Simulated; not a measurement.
**Spin polarisation of the 5f shell in Fm**

Aim: the energy gained and the exchange splitting as electrons of the 5f shell of Fm are turned from spin down to spin up.

Method: non-relativistic Kohn-Sham, r2SCAN, spin-polarised, spherical densities, point nucleus. Code: a radial shooting solver on a logarithmic mesh, Libxc functionals.

## 1. What is computed

| Quantity | Value |
| --- | --- |
| element | fermium (Z = 100) |
| charge | 0 |
| electrons | 100 |
| configuration | [Rn] 5f(up 6, down 6) 7s2 |

In the logs a row gives level, spin channel, occupation and eigenvalue; Etot, Ekin, Encl (electron-nucleus), Eh (Hartree) and Exc are energies, all in hartree; err is the last residual, it the number of iterations.

A shell typed twice in an input gives spin up, then spin down.

## 2. No moment

The run's settings:

```text
Z 100
configuration [Rn] 5f6 5f6 7s2
relativity non-relativistic
functional r2scan,r2scan
spin polarised
nucleus point
```

Output:

```text
1s      1   1.0000       -4393.72391287
2s      1   1.0000        -776.14944265
2p      1   3.0000        -752.80800822
3s      1   1.0000        -201.21355256
3p      1   3.0000        -189.60982786
3d      1   5.0000        -167.95277846
4s      1   1.0000         -53.03503082
4p      1   3.0000         -47.48846628
4d      1   5.0000         -37.12169706
4f      1   7.0000         -22.67762118
5s      1   1.0000         -11.58130877
5p      1   3.0000          -9.30985013
5d      1   5.0000          -5.27674507
5f      1   6.0000          -0.52864132
6s      1   1.0000          -1.49194602
6p      1   3.0000          -0.87880105
7s      1   1.0000          -0.12501084
1s      2   1.0000       -4393.72391287
2s      2   1.0000        -776.14944265
2p      2   3.0000        -752.80800822
3s      2   1.0000        -201.21355256
3p      2   3.0000        -189.60982786
3d      2   5.0000        -167.95277846
4s      2   1.0000         -53.03503082
4p      2   3.0000         -47.48846628
4d      2   5.0000         -37.12169706
4f      2   7.0000         -22.67762118
5s      2   1.0000         -11.58130877
5p      2   3.0000          -9.30985013
5d      2   5.0000          -5.27674507
5f      2   6.0000          -0.52864132
6s      2   1.0000          -1.49194602
6p      2   3.0000          -0.87880105
7s      2   1.0000          -0.12501084
Etot -31288.160468703685
Ekin 31282.34003162034
Encl -74258.2655927716
Eh 12188.190493557817
Exc -500.425401110245
err 1.7429533501338164e-06
it 12
```

7s is the highest filled level (-3.402 eV).

From the orbitals of this run (lengths in bohr):

```
level  occupation  energy (eV)     <r>  outermost maximum (interpolated)  90 % within  nodes
   4f          14      -617.09  0.3004                             0.248        0.459      0
   5s           2      -315.14  0.6630                             0.632        0.932      4
   5p           6      -253.33  0.6862                             0.647        0.972      3
   5d          10      -143.59  0.7483                             0.683         1.08      2
   6s           2      -40.598   1.525                              1.37         2.18      5
   6p           6      -23.913   1.725                              1.50         2.50      4
   5f          12      -14.385   1.022                             0.791         1.62      1
   7s           2       -3.402   4.696                              4.03         6.86      6
```

Radial density 4πr²ρ:

```
r (bohr)  4πr²ρ (e/bohr)
0.000500           2.060
0.000815           5.134
 0.00134           12.47
 0.00218           27.97
 0.00358           57.06
 0.00583           97.07
 0.00958           127.9
  0.0156           124.7
  0.0254           133.0
  0.0417           185.9
  0.0680           166.9
   0.112           187.0
   0.182           132.6
   0.299           136.7
   0.487           49.97
   0.793           43.34
    1.30           14.77
    2.12           4.136
    3.48          0.6972
    5.67          0.3362
    9.32         0.02175
```

## 3. moment 0.5 in 5f

The run's settings:

```text
Z 100
configuration [Rn] 5f6.25 5f5.75 7s2
relativity non-relativistic
functional r2scan,r2scan
spin polarised
nucleus point
```

Output:

```text
1s      1   1.0000       -4393.72381550
2s      1   1.0000        -776.14941936
2p      1   3.0000        -752.80796013
3s      1   1.0000        -201.21626440
3p      1   3.0000        -189.61225592
3d      1   5.0000        -167.95444071
4s      1   1.0000         -53.03530681
4p      1   3.0000         -47.48888221
4d      1   5.0000         -37.12248832
4f      1   7.0000         -22.67938794
5s      1   1.0000         -11.58880600
5p      1   3.0000          -9.31763479
5d      1   5.0000          -5.28498542
5f      1   6.2500          -0.53629602
6s      1   1.0000          -1.49587495
6p      1   3.0000          -0.88159657
7s      1   1.0000          -0.12533065
1s      2   1.0000       -4393.72380603
2s      2   1.0000        -776.14925295
2p      2   3.0000        -752.80784472
3s      2   1.0000        -201.21062458
3p      2   3.0000        -189.60718325
3d      2   5.0000        -167.95089894
4s      2   1.0000         -53.03455752
4p      2   3.0000         -47.48785273
4d      2   5.0000         -37.12070709
4f      2   7.0000         -22.67565176
5s      2   1.0000         -11.57359347
5p      2   3.0000          -9.30184574
5d      2   5.0000          -5.26828521
5f      2   5.7500          -0.52081011
6s      2   1.0000          -1.48795106
6p      2   3.0000          -0.87596854
7s      2   1.0000          -0.12468965
Etot -31288.162404423394
Ekin 31282.34214317063
Encl -74258.27566227037
Eh 12188.198725039263
Exc -500.42761036291347
err 1.750043439294602e-06
it 12
```

Energy against step 2 (no moment): -0.053 eV. Highest occupied level: 7s down at -3.393 eV.

## 4. moment 1 in 5f

The run's settings:

```text
Z 100
configuration [Rn] 5f6.5 5f5.5 7s2
relativity non-relativistic
functional r2scan,r2scan
spin polarised
nucleus point
```

Output:

```text
1s      1   1.0000       -4393.72351365
2s      1   1.0000        -776.14918281
2p      1   3.0000        -752.80770017
3s      1   1.0000        -201.21875933
3p      1   3.0000        -189.61446673
3d      1   5.0000        -167.95588512
4s      1   1.0000         -53.03538519
4p      1   3.0000         -47.48910020
4d      1   5.0000         -37.12308046
4f      1   7.0000         -22.68095147
5s      1   1.0000         -11.59608464
5p      1   3.0000          -9.32519940
5d      1   5.0000          -5.29300643
5f      1   6.5000          -0.54377517
6s      1   1.0000          -1.49973856
6p      1   3.0000          -0.88435593
7s      1   1.0000          -0.12564935
1s      2   1.0000       -4393.72349473
2s      2   1.0000        -776.14885007
2p      2   3.0000        -752.80746942
3s      2   1.0000        -201.20748072
3p      2   3.0000        -189.60432231
3d      2   5.0000        -167.94880225
4s      2   1.0000         -53.03388670
4p      2   3.0000         -47.48704139
4d      2   5.0000         -37.11951829
4f      2   7.0000         -22.67347973
5s      2   1.0000         -11.56566013
5p      2   3.0000          -9.29362148
5d      2   5.0000          -5.25960516
5f      2   5.5000          -0.51280100
6s      2   1.0000          -1.48388907
6p      2   3.0000          -0.87309787
7s      2   1.0000          -0.12436679
Etot -31288.16821187579
Ekin 31282.348474335115
Encl -74258.30587561599
Eh 12188.223427635134
Exc -500.4342382300484
err 2.027255478309058e-06
it 12
```

E − E(step 2, no moment) = -0.211 eV. Highest occupied level: 7s down at -3.384 eV.

## 5. moment 1.5 in 5f

The run's settings:

```text
Z 100
configuration [Rn] 5f6.75 5f5.25 7s2
relativity non-relativistic
functional r2scan,r2scan
spin polarised
nucleus point
```

Output:

```text
1s      1   1.0000       -4393.72300657
2s      1   1.0000        -776.14873224
2p      1   3.0000        -752.80722759
3s      1   1.0000        -201.22103614
3p      1   3.0000        -189.61645911
3d      1   5.0000        -167.95711065
4s      1   1.0000         -53.03526517
4p      1   3.0000         -47.48911943
4d      1   5.0000         -37.12347261
4f      1   7.0000         -22.68231073
5s      1   1.0000         -11.60314373
5p      1   3.0000          -9.33254316
5d      1   5.0000          -5.30080783
5f      1   6.7500          -0.55107929
6s      1   1.0000          -1.50353736
6p      1   3.0000          -0.88707974
7s      1   1.0000          -0.12596714
1s      2   1.0000       -4393.72297821
2s      2   1.0000        -776.14823335
2p      2   3.0000        -752.80688165
3s      2   1.0000        -201.20412078
3p      2   3.0000        -189.60124479
3d      2   5.0000        -167.94648800
4s      2   1.0000         -53.03301769
4p      2   3.0000         -47.48603160
4d      2   5.0000         -37.11813008
4f      2   7.0000         -22.67110467
5s      2   1.0000         -11.55750830
5p      2   3.0000          -9.28517673
5d      2   5.0000          -5.25070381
5f      2   5.2500          -0.50461216
6s      2   1.0000          -1.47975887
6p      2   3.0000          -0.87018762
7s      2   1.0000          -0.12404197
Etot -31288.177891938936
Ekin 31282.35901371613
Encl -74258.35624369542
Eh 12188.26462302255
Exc -500.4452849821939
err 3.1791426209850843e-06
it 12
```

Energy against step 2 (no moment): -0.474 eV. 7s down is the highest filled level (-3.375 eV).

## 6. moment 2 in 5f

The run's settings:

```text
Z 100
configuration [Rn] 5f7 5f5 7s2
relativity non-relativistic
functional r2scan,r2scan
spin polarised
nucleus point
```

Output:

```text
1s      1   1.0000       -4393.72229295
2s      1   1.0000        -776.14806624
2p      1   3.0000        -752.80654101
3s      1   1.0000        -201.22309300
3p      1   3.0000        -189.61823129
3d      1   5.0000        -167.95811563
4s      1   1.0000         -53.03494541
4p      1   3.0000         -47.48893854
4d      1   5.0000         -37.12366331
4f      1   7.0000         -22.68346410
5s      1   1.0000         -11.60998173
5p      1   3.0000          -9.33966471
5d      1   5.0000          -5.30838877
5f      1   7.0000          -0.55820835
6s      1   1.0000          -1.50727155
6p      1   3.0000          -0.88976825
7s      1   1.0000          -0.12628418
1s      2   1.0000       -4393.72225519
2s      2   1.0000        -776.14740147
2p      2   3.0000        -752.80608007
3s      2   1.0000        -201.20054396
3p      2   3.0000        -189.59794985
3d      2   5.0000        -167.94395522
4s      2   1.0000         -53.03194921
4p      2   3.0000         -47.48482213
4d      2   5.0000         -37.11654128
4f      2   7.0000         -22.66852558
5s      2   1.0000         -11.54913701
5p      2   3.0000          -9.27651034
5d      2   5.0000          -5.24157952
5f      2   5.0000          -0.49624133
6s      2   1.0000          -1.47555899
6p      2   3.0000          -0.86723601
7s      2   1.0000          -0.12371483
Etot -31288.19144606611
Ekin 31282.373735276353
Encl -74258.4267634175
Eh 12188.322332823427
Exc -500.46075074838893
err 6.40272351521297e-06
it 12
```

Energy against step 2 (no moment): -0.843 eV. The top filled level is 7s down, -3.366 eV.

## 7. All runs together

```
moment (μB)  E − E(0) (eV)  ε(5f up) (eV)  ε(5f down) (eV)  splitting (eV)
          0          0.000        -14.385          -14.385           0.000
        0.5         -0.053        -14.593          -14.172           0.421
          1         -0.211        -14.797          -13.954           0.843
        1.5         -0.474        -14.996          -13.731           1.264
          2         -0.843        -15.190          -13.503           1.686
```

In words: At a moment of 2 μB the energy has fallen by 0.84 eV and the 5f levels split by 1.69 eV, 0.843 eV per μB. The Stoner form E = −I m²/4 would give I = 0.843 eV. The energy falls at every step.

Run times: 5 timed runs behind this needed 0.25 s of wall time each, on one thread (processor not recorded).
